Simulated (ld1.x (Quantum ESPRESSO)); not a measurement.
# Pseudopotential generation for samarium: TM, PBE, part 2 of 2

Aim: build the potential from the settings below, then test how well it stands in for the atom: other configurations, scattering, ghost states and the plane-wave cutoff that it needs.

ld1.x (Quantum ESPRESSO) 7.5; PBE, scalar-relativistic. The steps go on from the part before.

**3. Testing the new file in other configurations**

File Sm.test.in:

```
 &input
   title='Sm', zed=62., rel=1, dft='PBE', iswitch=2,
   config='[Xe] 4f6 5d0 6s0 6p0'
 /
 &test
   file_pseudo='Sm.UPF', nconf=8,
   configts(1)='4f6 5d0 6s0 6p0',
   configts(2)='4f6 5d0 6s2 6p0',
   configts(3)='4f6 5d0 6s1 6p0',
   configts(4)='4f5 5d0 6s0 6p0',
   configts(5)='4f6 5d0 6s1 6p1',
   configts(6)='4f5 5d0 6s2 6p0',
   configts(7)='4f5 5d1 6s2 6p0',
   configts(8)='4f4 5d0 6s0 6p0'
 /
```

On the command line:

```
ld1.x < Sm.test.in > Sm.test.out
```

Sm.test.out, the pseudopotential blocks, each with the warnings that came before it:

```text
     BEWARE! Errors in PS-KS equations
     ---------------------- Testing the pseudopotential ----------------------

     Sm
     scalar relativistic calculation

     atomic number is 62.00   valence charge is  8.00
     dft =PBE   lsd =0 sic =0 latt =0  beta=0.20 tr2=1.0E-14
     mesh =1259 r(mesh) =  99.27220 xmin = -7.00 dx = 0.01250

     n l     nl             e AE (Ry)        e PS (Ry)    De AE-PS (Ry)
     4 3     4F   1( 6.00)       -1.15469       -1.15463       -0.00006
     3 2     5D   1( 0.00)       -1.00111       -1.00111       -0.00000
     1 0     6S   1( 0.00)       -1.01278       -1.01278       -0.00000
     2 1     6P   1( 0.00)       -0.72086       -0.72086       -0.00000

     eps = 6.3E-15  iter =  5

     Etot =  -20853.180749 Ry,  -10426.590375 Ha, -283721.977913 eV
     Etotps =   -38.384800 Ry,     -19.192400 Ha,    -522.251812 eV

     Ekin =     163.875814 Ry,      81.937907 Ha,    2229.644041 eV
     Encl =     -93.811274 Ry,     -46.905637 Ha,   -1276.367409 eV
     Ehrt =      33.666468 Ry,      16.833234 Ha,     458.055633 eV
     Ecxc =      -8.422219 Ry,      -4.211110 Ha,    -114.590129 eV
     (Ecc =      -0.099646 Ry,      -0.049823 Ha,      -1.355755 eV)
     Epseu=    -133.693589 Ry,     -66.846795 Ha,   -1818.993947 eV

     ---------------------- End of pseudopotential test ----------------------

     Warning: n=2, l=1 expected 0 nodes, found 1
     ---------------------- Testing the pseudopotential ----------------------

     Sm
     scalar relativistic calculation

     atomic number is 62.00   valence charge is  8.00
     dft =PBE   lsd =0 sic =0 latt =0  beta=0.20 tr2=1.0E-14
     mesh =1259 r(mesh) =  99.27220 xmin = -7.00 dx = 0.01250

     n l     nl             e AE (Ry)        e PS (Ry)    De AE-PS (Ry)
     4 3     4F   1( 6.00)       -0.18154       -0.15065       -0.03089  !
     3 2     5D   1( 0.00)       -0.12361       -0.12520        0.00159
     1 0     6S   1( 2.00)       -0.26329       -0.27480        0.01152  !
     2 1     6P   1( 0.00)       -0.08879       -0.08879        0.00000

     eps = 1.7E-15  iter = 18

     Etot =  -20854.432852 Ry,  -10427.216426 Ha, -283739.013644 eV
     Etotps =   -39.669334 Ry,     -19.834667 Ha,    -539.728788 eV
     dEtot_ae =      -1.252103 Ry
     dEtot_ps =      -1.284534 Ry,   Delta E=       0.032431 Ry

     Ekin =     161.727948 Ry,      80.863974 Ha,    2200.420832 eV
     Encl =    -102.030837 Ry,     -51.015419 Ha,   -1388.200261 eV
     Ehrt =      40.557701 Ry,      20.278850 Ha,     551.815629 eV
     Ecxc =      -8.965254 Ry,      -4.482627 Ha,    -121.978489 eV
     (Ecc =      -0.099646 Ry,      -0.049823 Ha,      -1.355755 eV)
     Epseu=    -130.958892 Ry,     -65.479446 Ha,   -1781.786499 eV

     ---------------------- End of pseudopotential test ----------------------

     ---------------------- Testing the pseudopotential ----------------------

     Sm
     scalar relativistic calculation

     atomic number is 62.00   valence charge is  8.00
     dft =PBE   lsd =0 sic =0 latt =0  beta=0.20 tr2=1.0E-14
     mesh =1259 r(mesh) =  99.27220 xmin = -7.00 dx = 0.01250

     n l     nl             e AE (Ry)        e PS (Ry)    De AE-PS (Ry)
     4 3     4F   1( 6.00)       -0.62951       -0.61872       -0.01079  !
     3 2     5D   1( 0.00)       -0.52929       -0.53953        0.01024  !
     1 0     6S   1( 1.00)       -0.61881       -0.64033        0.02152  !
     2 1     6P   1( 0.00)       -0.39011       -0.39011        0.00000

     eps = 2.4E-15  iter = 15

     Etot =  -20853.995804 Ry,  -10426.997902 Ha, -283733.067302 eV
     Etotps =   -39.214967 Ry,     -19.607484 Ha,    -533.546810 eV
     dEtot_ae =      -0.815055 Ry
     dEtot_ps =      -0.830167 Ry,   Delta E=       0.015112 Ry

     Ekin =     162.719795 Ry,      81.359898 Ha,    2213.915600 eV
     Encl =     -98.220033 Ry,     -49.110016 Ha,   -1336.351622 eV
     Ehrt =      37.126564 Ry,      18.563282 Ha,     505.132640 eV
     Ecxc =      -8.682508 Ry,      -4.341254 Ha,    -118.131540 eV
     (Ecc =      -0.099646 Ry,      -0.049823 Ha,      -1.355755 eV)
     Epseu=    -132.158786 Ry,     -66.079393 Ha,   -1798.111889 eV

     ---------------------- End of pseudopotential test ----------------------

     BEWARE! Errors in PS-KS equations
     Warning: n=4, l=3 expected 0 nodes, found 1
     ---------------------- Testing the pseudopotential ----------------------

     Sm
     scalar relativistic calculation

     atomic number is 62.00   valence charge is  8.00
     dft =PBE   lsd =0 sic =0 latt =0  beta=0.20 tr2=1.0E-14
     mesh =1259 r(mesh) =  99.27220 xmin = -7.00 dx = 0.01250

     n l     nl             e AE (Ry)        e PS (Ry)    De AE-PS (Ry)
     4 3     4F   1( 5.00)       -2.38289       -2.60143        0.21854  !
     3 2     5D   1( 0.00)       -1.79694       -1.83509        0.03814  !
     1 0     6S   1( 0.00)       -1.61280       -1.61031       -0.00250
     2 1     6P   1( 0.00)       -1.23667       -1.23667        0.00000

     eps = 9.5E-15  iter =  9

     Etot =  -20851.428368 Ry,  -10425.714184 Ha, -283698.135557 eV
     Etotps =   -36.537602 Ry,     -18.268801 Ha,    -497.119403 eV
     dEtot_ae =       1.752381 Ry
     dEtot_ps =       1.847198 Ry,   Delta E=      -0.094817 Ry

     Ekin =     148.854461 Ry,      74.427231 Ha,    2025.268123 eV
     Encl =     -81.106384 Ry,     -40.553192 Ha,   -1103.508566 eV
     Ehrt =      25.397228 Ry,      12.698614 Ha,     345.546889 eV
     Ecxc =      -7.217061 Ry,      -3.608530 Ha,     -98.193113 eV
     (Ecc =      -0.099646 Ry,      -0.049823 Ha,      -1.355755 eV)
     Epseu=    -122.465847 Ry,     -61.232924 Ha,   -1666.232735 eV

     ---------------------- End of pseudopotential test ----------------------

     Warning: convergence not achieved
     ---------------------- Testing the pseudopotential ----------------------

     Sm
     scalar relativistic calculation

     atomic number is 62.00   valence charge is  8.00
     dft =PBE   lsd =0 sic =0 latt =0  beta=0.20 tr2=1.0E-14
     mesh =1259 r(mesh) =  99.27220 xmin = -7.00 dx = 0.01250

     n l     nl             e AE (Ry)        e PS (Ry)    De AE-PS (Ry)
     4 3     4F   1( 6.00)       -0.27499       -0.42118        0.14619  !
     3 2     5D   1( 0.00)       -0.19437       -0.25268        0.05831  !
     1 0     6S   1( 1.00)       -0.31544       -0.46772        0.15227  !
     2 1     6P   1( 1.00)       -0.13114       -0.06707       -0.06407  !

     eps = 1.2E-01  iter =201

     Etot =  -20854.253460 Ry,  -10427.126730 Ha, -283736.572888 eV
     Etotps =   -41.145140 Ry,     -20.572570 Ha,    -559.808152 eV
     dEtot_ae =      -1.072711 Ry
     dEtot_ps =      -2.760340 Ry,   Delta E=       1.687629 Ry

     Ekin =     161.226131 Ry,      80.613065 Ha,    2193.593260 eV
     Encl =    -102.486537 Ry,     -51.243269 Ha,   -1394.400375 eV
     Ehrt =      40.448604 Ry,      20.224302 Ha,     550.331291 eV
     Ecxc =      -9.018289 Ry,      -4.509145 Ha,    -122.700074 eV
     (Ecc =      -0.099646 Ry,      -0.049823 Ha,      -1.355755 eV)
     Epseu=    -131.315049 Ry,     -65.657524 Ha,   -1786.632255 eV

     ---------------------- End of pseudopotential test ----------------------

     BEWARE! Errors in PS-KS equations
     ---------------------- Testing the pseudopotential ----------------------

     Sm
     scalar relativistic calculation

     atomic number is 62.00   valence charge is  8.00
     dft =PBE   lsd =0 sic =0 latt =0  beta=0.20 tr2=1.0E-14
     mesh =1259 r(mesh) =  99.27220 xmin = -7.00 dx = 0.01250

     n l     nl             e AE (Ry)        e PS (Ry)    De AE-PS (Ry)
     4 3     4F   1( 5.00)       -1.21178       -1.41020        0.19842  !
     3 2     5D   1( 0.00)       -0.73509       -0.77861        0.04352  !
     1 0     6S   1( 2.00)       -0.73131       -0.76528        0.03397  !
     2 1     6P   1( 0.00)       -0.46341       -0.49160        0.02819  !

     eps = 6.6E-15  iter = 17

     Etot =  -20853.758828 Ry,  -10426.879414 Ha, -283729.843073 eV
     Etotps =   -38.931147 Ry,     -19.465574 Ha,    -529.685244 eV
     dEtot_ae =      -0.578079 Ry
     dEtot_ps =      -0.546347 Ry,   Delta E=      -0.031731 Ry

     Ekin =     148.552681 Ry,      74.276340 Ha,    2021.162187 eV
     Encl =     -90.924238 Ry,     -45.462119 Ha,   -1237.087283 eV
     Ehrt =      32.368278 Ry,      16.184139 Ha,     440.392861 eV
     Ecxc =      -7.890190 Ry,      -3.945095 Ha,    -107.351503 eV
     (Ecc =      -0.099646 Ry,      -0.049823 Ha,      -1.355755 eV)
     Epseu=    -121.037678 Ry,     -60.518839 Ha,   -1646.801506 eV

     ---------------------- End of pseudopotential test ----------------------

     ---------------------- Testing the pseudopotential ----------------------

     Sm
     scalar relativistic calculation

     atomic number is 62.00   valence charge is  8.00
     dft =PBE   lsd =0 sic =0 latt =0  beta=0.20 tr2=1.0E-14
     mesh =1259 r(mesh) =  99.27220 xmin = -7.00 dx = 0.01250

     n l     nl             e AE (Ry)        e PS (Ry)    De AE-PS (Ry)
     4 3     4F   1( 5.00)       -0.58511       -0.71759        0.13248  !
     3 2     5D   1( 1.00)       -0.20144       -0.23020        0.02876  !
     1 0     6S   1( 2.00)       -0.29360       -0.31141        0.01781  !
     2 1     6P   1( 0.00)       -0.09822       -0.09225       -0.00597  !

     eps = 3.8E-15  iter = 26

     Etot =  -20854.215959 Ry,  -10427.107979 Ha, -283736.062657 eV
     Etotps =   -39.425785 Ry,     -19.712893 Ha,    -536.415133 eV
     dEtot_ae =      -1.035210 Ry
     dEtot_ps =      -1.040985 Ry,   Delta E=       0.005775 Ry

     Ekin =     148.610216 Ry,      74.305108 Ha,    2021.944988 eV
     Encl =     -96.991922 Ry,     -48.495961 Ha,   -1319.642324 eV
     Ehrt =      37.121453 Ry,      18.560727 Ha,     505.063098 eV
     Ecxc =      -8.309916 Ry,      -4.154958 Ha,    -113.062166 eV
     (Ecc =      -0.099646 Ry,      -0.049823 Ha,      -1.355755 eV)
     Epseu=    -119.855616 Ry,     -59.927808 Ha,   -1630.718729 eV

     ---------------------- End of pseudopotential test ----------------------

     Warning: n=1, l=0 expected 0 nodes, found 1
     ---------------------- Testing the pseudopotential ----------------------

     Sm
     scalar relativistic calculation

     atomic number is 62.00   valence charge is  8.00
     dft =PBE   lsd =0 sic =0 latt =0  beta=0.20 tr2=1.0E-14
     mesh =1259 r(mesh) =  99.27220 xmin = -7.00 dx = 0.01250

     n l     nl             e AE (Ry)        e PS (Ry)    De AE-PS (Ry)
     4 3     4F   1( 4.00)       -3.81168       -4.33677        0.52509  !
     3 2     5D   1( 0.00)       -2.70649       -2.81885        0.11236  !
     1 0     6S   1( 0.00)       -2.29057       -2.29057        0.00000
     2 1     6P   1( 0.00)       -1.83703       -1.83703        0.00000

     eps = 1.3E-15  iter = 13

     Etot =  -20848.342661 Ry,  -10424.171330 Ha, -283656.152366 eV
     Etotps =   -33.086773 Ry,     -16.543387 Ha,    -450.168483 eV
     dEtot_ae =       4.838088 Ry
     dEtot_ps =       5.298027 Ry,   Delta E=      -0.459939 Ry

     Ekin =     126.960261 Ry,      63.480130 Ha,    1727.382344 eV
     Encl =     -66.357920 Ry,     -33.178960 Ha,    -902.845495 eV
     Ehrt =      17.185450 Ry,       8.592725 Ha,     233.819965 eV
     Ecxc =      -5.749891 Ry,      -2.874945 Ha,     -78.231252 eV
     (Ecc =      -0.099646 Ry,      -0.049823 Ha,      -1.355755 eV)
     Epseu=    -105.124673 Ry,     -52.562337 Ha,   -1430.294044 eV

     ---------------------- End of pseudopotential test ----------------------
```

3 tests gave no usable energy difference (4f5 5d0 6s0 6p0; 4f6 5d0 6s1 6p1; 4f5 5d0 6s2 6p0).

Energies count from the reference configuration 4f6 5d0 6s0 6p0; the error is all-electron less pseudo. A star marks tests that logged a warning.

| valence configuration | charge | ΔE all-electron (eV) | error AE − PS (meV) |
| --- | --- | --- | --- |
| 4f6 5d0 6s2 6p0 * | 0 | -17.036 | +441 |
| 4f6 5d0 6s1 6p0 | +1 | -11.089 | +206 |
| 4f5 5d1 6s2 6p0 | 0 | -14.085 | +79 |
| 4f4 5d0 6s0 6p0 * | +4 | 65.826 | -6258 |

**4. Does it scatter like the atom?**

Taken from the files of the generation run. The phase is arctan(r·u′/u) with u = r·R, unwrapped, with energies in Ry. A pole is an energy at which the radial function vanishes at the test radius. The pseudo phase is shifted by a multiple of π to meet the all-electron one at the reference energy. Levels narrower than the energy grid can be missing from the poles. The last column is the largest difference on the grid between −1 and +1 Ry.

```tsv
channel	radius (bohr)	reference (Ry)	poles AE	poles PS	window around the reference with phases within 0.05 rad (Ry)	largest difference near zero (rad)
s	3.97	-1.01	-0.28, 3.67	-2.08, -0.27, 2.80	-2.0 to 1.1	0.004
p	3.97	-0.72	-2.67, 0.47, 4.64	-0.81, 0.55, 3.95	-0.8 to 1.8	2.961
d	3.97	-1.00	-0.81, 1.90	-0.81, 1.87	below 3.4	0.028
f	3.97	-1.15	-1.14, 0.98, 4.08	-1.14, 1.08, 4.63	below -0.1	0.089
```

Phases (rad) along the scan:

```tsv
E (Ry)	p AE	p PS	s AE	s PS
-3.00	1.372	1.387	1.377	4.515
-2.52	-1.745	1.358	1.339	4.473
-2.04	-1.812	1.311	1.268	1.335
-1.56	-1.903	1.217	1.060	1.071
-1.08	-2.170	0.928	-0.570	-0.570
-0.60	-3.759	-3.738	-1.452	-1.449
-0.12	-4.528	-4.504	-1.611	-1.607
0.36	-4.690	-4.673	-1.712	-1.708
0.84	-4.777	-4.763	-1.862	-1.866
1.32	-4.865	-4.856	-2.457	-2.727
1.80	-5.032	-5.064	-4.203	-4.395
2.28	-5.951	-6.817	-4.525	-4.615
2.76	-7.473	-7.642	-4.625	-4.706
3.24	-7.697	-7.772	-4.678	-4.785
3.72	-7.777	-7.832	-4.716	-4.934
4.20	-7.823	-7.875	-4.750	-6.529
4.68	-7.857	-7.918	-4.787	-7.645
```

**5. Plane-wave convergence, by spherical Bessel functions**

This step uses the generator's waves and projectors in a separate script. Basis: spherical Bessel functions vanishing at 20 bohr, q² up to the cutoff; potential fixed at the reference.

All-electron valence levels (Ry): 6s -1.0128, 6p -0.7209, 4f -1.1547, 5d -1.0011. The lowest levels of each channel (Ry) by cutoff; the last column sums, over occupied levels, occupation times the distance from the level at 400 Ry. A positive value at high cutoff is not a bound level.

```tsv
cutoff (Ry)	s #1	s #2	p #1	p #2	f #1	d #1	Σ f·Δε (mRy)
8	-1.9396	-1.0031	-0.7207	-0.6441	-0.3008	-0.9576	5121.8
25	-2.0947	-1.0123	-0.8207	-0.7209	-0.3029	-1.0010	5109.5
50	-2.0951	-1.0127	-0.8211	-0.7209	-0.3034	-1.0011	5106.3
100	-2.0953	-1.0128	-0.8211	-0.7209	-0.3103	-1.0011	5065.0
180	-2.0953	-1.0128	-0.8211	-0.7209	-1.0199	-1.0011	807.4
260	-2.0953	-1.0128	-0.8211	-0.7209	-1.1530	-1.0011	8.8
300	-2.0953	-1.0128	-0.8211	-0.7209	-1.1543	-1.0011	0.8
400	-2.0953	-1.0128	-0.8211	-0.7209	-1.1545	-1.0011	0.0
```

The sum stays within 10 mRy from 260 Ry and within 1 mRy from 300 Ry. The sum leaves out empty levels, which can need more. Ghost test: ghost states, bound below the all-electron valence or empty levels of the same l: s at -28.5 eV, p at -11.2 eV.

**6. What came out**

What follows sums up all 2 parts.

| quantity | value |
| --- | --- |
| cutoffs for 10 and 1 mRy, occupied levels | 260 Ry and 300 Ry |
| bound ghosts | s at -28.51 eV, p at -11.17 eV |
| largest test error (AE − PS) | -6258 meV, for 4f4 5d0 6s0 6p0 (one of 6 tests with a warning) (3 tests unsolved) |
| largest phase difference near zero energy, channels read | 2.961 rad |

What this shows: A bound ghost (s, p) makes it unfit for use: electrons can fall into a state that the atom doesn't have. By total energies transferability is poor: the largest error is 6258 meV on 65.8 eV, for 4f4 5d0 6s0 6p0. That test lies far up in energy; among those under 40 eV, nearer to bonding, the largest error is 441 meV. Of the tests 3 gave no usable energy difference, which is a warning in itself. By its cutoff, 260 Ry for the looser tolerance, it is very hard. Near zero energy the largest phase difference among the channels read is 2.96 rad, in the p channel. A step near π is an extra or missing state, not a misfit of shape. The pseudo curves have poles with no partner nearby in the atom's: s at -2.08 Ry, p at -0.81 Ry. These are tests on the free atom; a crystal test is still owed.

The calculation behind this took 2.7 s of wall time on one thread of Arm Neoverse V1. The machine was shared, so the time is rough.
